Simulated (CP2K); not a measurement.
# PM3 run of SiH2O2F (SMILES [O][SiH](O)F)

Aim: the energy difference between two shapes of SiH2O2F at PM3, from 2 runs. 

Program for the calculation: CP2K 2026.2.

4 further runs of the same task are left out: 2 that didn't finish, 2 set aside as unsound or not needed.

## Step 1: Starting point

SiH2O2F has 6 atoms, charge 0, and is taken as a doublet. As SMILES, `[O][SiH](O)F`. The coordinates come from a GFN2-xTB relaxation. This is one conformer, not always the lowest.

Bond lengths: O1–Si2 1.537 Å, Si2–O3 1.614 Å, Si2–F4 1.596 Å, Si2–H5 1.515 Å, O3–H6 0.953 Å. Angles: O1–Si2–O3 125.9°, O1–Si2–F4 122.2°, O3–Si2–F4 101.7°, O1–Si2–H5 94.6°, O3–Si2–H5 107.4°, F4–Si2–H5 100.9°, Si2–O3–H6 121.5°.

## Step 2: A single-point energy at PM3

The input, calc.inp:

```
&GLOBAL
  PROJECT_NAME calc
  RUN_TYPE ENERGY
  PRINT_LEVEL MEDIUM
&END GLOBAL

&FORCE_EVAL
  METHOD Quickstep
  &DFT
    MULTIPLICITY 2
    UKS T
    &QS
      METHOD PM3
      EPS_DEFAULT 1.0E-10
      &SE
        &COULOMB
          CUTOFF [angstrom] 50
          RC_RANGE [angstrom] 0
        &END COULOMB
        &EXCHANGE
          CUTOFF [angstrom] 50
          RC_RANGE [angstrom] 0
        &END EXCHANGE
      &END SE
    &END QS
    &POISSON
      PERIODIC NONE
      POISSON_SOLVER ANALYTIC
    &END POISSON
    &SCF
      SCF_GUESS ATOMIC
      EPS_SCF 1.0E-07
      MAX_SCF 100
      ADDED_MOS 4
      &DIAGONALIZATION
        ALGORITHM STANDARD
      &END DIAGONALIZATION
      &MIXING
        METHOD DIRECT_P_MIXING
        ALPHA 0.4
      &END MIXING
    &END SCF
    &PRINT
      &MOMENTS
        PERIODIC F
        REFERENCE COM
        MAX_MOMENT 1
      &END MOMENTS
      &MO ON
        ENERGIES T
        OCCUPATION_NUMBERS T
        NDIGITS 6
        &EACH
          QS_SCF 0
        &END EACH
        ADD_LAST NUMERIC
      &END MO
      &HIRSHFELD OFF
      &END HIRSHFELD
    &END PRINT
  &END DFT
  &SUBSYS
    &CELL
      ABC 10.1 10.6 11.2
      PERIODIC NONE
    &END CELL
    &COORD
      UNIT bohr
      O     -1.5876156    -2.8611020     0.1575654
      Si    -0.0548965    -0.4230152     0.5413498
      O     -0.2848384     2.1156618    -1.1339680
      F      0.5181251     0.7031671     3.2809236
      H      2.4627856    -1.6359926    -0.0833747
      H     -1.0535601     2.1012810    -2.7624961
    &END COORD
    &TOPOLOGY
      &CENTER_COORDINATES
      &END CENTER_COORDINATES
    &END TOPOLOGY
  &END SUBSYS
&END FORCE_EVAL
```

Run with:

```console
$ OMP_NUM_THREADS=1 cp2k.psmp calc.inp > calc.out
```

Standard output:

```text
CP2K| version string:                                       CP2K version 2026.2
[...]
 GLOBAL| Method name                                                        CP2K
[...]
 GLOBAL| Run type                                                         ENERGY
[...]
                             - Atoms:                                          6
[...]
                             - Spherical basis functions:                     18
[...]
 Number of electrons:                                                         13
[...]
     1 P_Mix/Diag. 0.40E+00    0.0     0.37890105       -37.6764084395 -3.77E+01
[...]
    75 DIIS/Diag.  0.11E-06    0.0     0.00000010       -41.6463666769 -2.84E-14
  *** SCF run converged in    75 steps ***
  Core-core repulsion energy [eV]:                           1332.20306340412208
  Core Hamiltonian energy [eV]:                             -1921.34183056144389
  Two-electron integral energy [eV]:                        -1088.23300543572213
  Electronic energy [eV]:                                   -2465.45833327930495
  Total energy [eV]:                                        -1133.25526987518288
  Atomic reference energy [eV]:                              1125.33997846996590
  Heat of formation [kcal/mol]:                              -182.53097051532092
[...]
 SE_DIPOLE| Moment [Debye]          0.07568653      -0.11759356       1.59856947
 SE_DIPOLE| Derivative [a.u.]       0.00000000       0.00000000       0.00000000
 ENERGY| Total FORCE_EVAL ( QS ) energy [hartree]            -41.646366676869214
[...]
```

It took 0.42 s on 1 thread of Arm Neoverse V1, shared host.

## Step 3: The distorted shape

The input, job.inp:

```
&GLOBAL
  PROJECT_NAME job
  RUN_TYPE ENERGY
  PRINT_LEVEL MEDIUM
&END GLOBAL

&FORCE_EVAL
  METHOD QUICKSTEP
  &DFT
    MULTIPLICITY 2
    LSD T
    ! Quickstep
    &QS
      METHOD PM3
      EPS_DEFAULT 1.0E-10
      &SE
        &COULOMB
          CUTOFF [angstrom] 50
          RC_RANGE [angstrom] 0
        &END COULOMB
        &EXCHANGE
          CUTOFF [angstrom] 50
          RC_RANGE [angstrom] 0
        &END EXCHANGE
      &END SE
    &END QS
    ! cluster boundary conditions
    &POISSON
      PERIODIC NONE
      POISSON_SOLVER ANALYTIC
    &END POISSON
    ! self-consistent field
    &SCF
      SCF_GUESS ATOMIC
      EPS_SCF 1.0E-07
      MAX_SCF 100
      ADDED_MOS 4
      &DIAGONALIZATION
        ALGORITHM STANDARD
      &END DIAGONALIZATION
      &MIXING
        METHOD DIRECT_P_MIXING
        ALPHA 0.4
      &END MIXING
    &END SCF
    &PRINT
      &MOMENTS
        PERIODIC F
        REFERENCE COM
        MAX_MOMENT 1
      &END MOMENTS
      &MO ON
        ENERGIES T
        OCCUPATION_NUMBERS T
        NDIGITS 6
        &EACH
          QS_SCF 0
        &END EACH
        ADD_LAST NUMERIC
      &END MO
      &HIRSHFELD OFF
      &END HIRSHFELD
    &END PRINT
  &END DFT
  &SUBSYS
    &CELL
      ABC 10.2 10.6 11.3
      PERIODIC NONE
    &END CELL
    &COORD
      UNIT bohr
      O     -1.4548623    -2.6796562     0.1825664
      Si    -0.1143795    -0.5213811     0.4056335
      O     -0.3050150     2.0730806    -1.2062235
      F      0.5275813     0.9284338     3.3525820
      H      2.7835930    -1.6734980    -0.0748521
      H     -0.9451654     2.2276394    -2.8231261
    &END COORD
    &TOPOLOGY
      &CENTER_COORDINATES
      &END CENTER_COORDINATES
    &END TOPOLOGY
  &END SUBSYS
&END FORCE_EVAL
```

Run with:

```console
$ OMP_NUM_THREADS=1 cp2k.psmp -i job.inp > job.out 2>&1
```

Standard output:

```text
CP2K| version string:                                       CP2K version 2026.2
[...]
 GLOBAL| Method name                                                        CP2K
[...]
 GLOBAL| Run type                                                         ENERGY
[...]
                             - Atoms:                                          6
[...]
                             - Spherical basis functions:                     18
[...]
 Number of electrons:                                                         13
[...]
     1 P_Mix/Diag. 0.40E+00    0.0     0.41464426       -37.5997307950 -3.76E+01
[...]
    34 DIIS/Diag.  0.82E-07    0.0     0.00000009       -41.5906805071 -9.24E-14
  *** SCF run converged in    34 steps ***
  Core-core repulsion energy [eV]:                           1334.11287528700359
  Core Hamiltonian energy [eV]:                             -1933.06881649191155
  Two-electron integral energy [eV]:                        -1065.56806185744608
  Electronic energy [eV]:                                   -2465.85284742063459
  Total energy [eV]:                                        -1131.73997213363100
  Atomic reference energy [eV]:                              1125.33997846996590
  Heat of formation [kcal/mol]:                              -147.58737169812025
[...]
 SE_DIPOLE| Moment [Debye]         -0.43395628       0.43361269       2.63032990
 SE_DIPOLE| Derivative [a.u.]       0.00000000       0.00000000       0.00000000
 ENERGY| Total FORCE_EVAL ( QS ) energy [hartree]            -41.590680507083079
[...]
```

It took 0.32 s on 1 thread of Arm Neoverse V1, shared host.

## Step 4: Summary of results

At PM3:

| quantity | value |
| --- | --- |
| first shape: total energy | -41.64637 Eh |
| first shape: dipole moment | 1.60 D |
| first shape: HOMO energy (highest over α and β) | -10.20 eV |
| first shape: LUMO energy (lowest over α and β) | -0.62 eV |
| first shape: heat of formation | -182.5 kcal/mol |
| distorted shape: total energy | -41.59068 Eh |
| distorted shape: dipole moment | 2.70 D |
| distorted shape: HOMO energy (highest over α and β) | -10.58 eV |
| distorted shape: LUMO energy (lowest over α and β) | -1.06 eV |
| distorted shape: heat of formation | -147.6 kcal/mol |
| energy change with the atoms displaced | 1.515 eV |

What this shows: With the atoms displaced the energy rises by 1.52 eV (146 kJ/mol). The first shape isn't relaxed at this level, so the change isn't measured from a minimum.
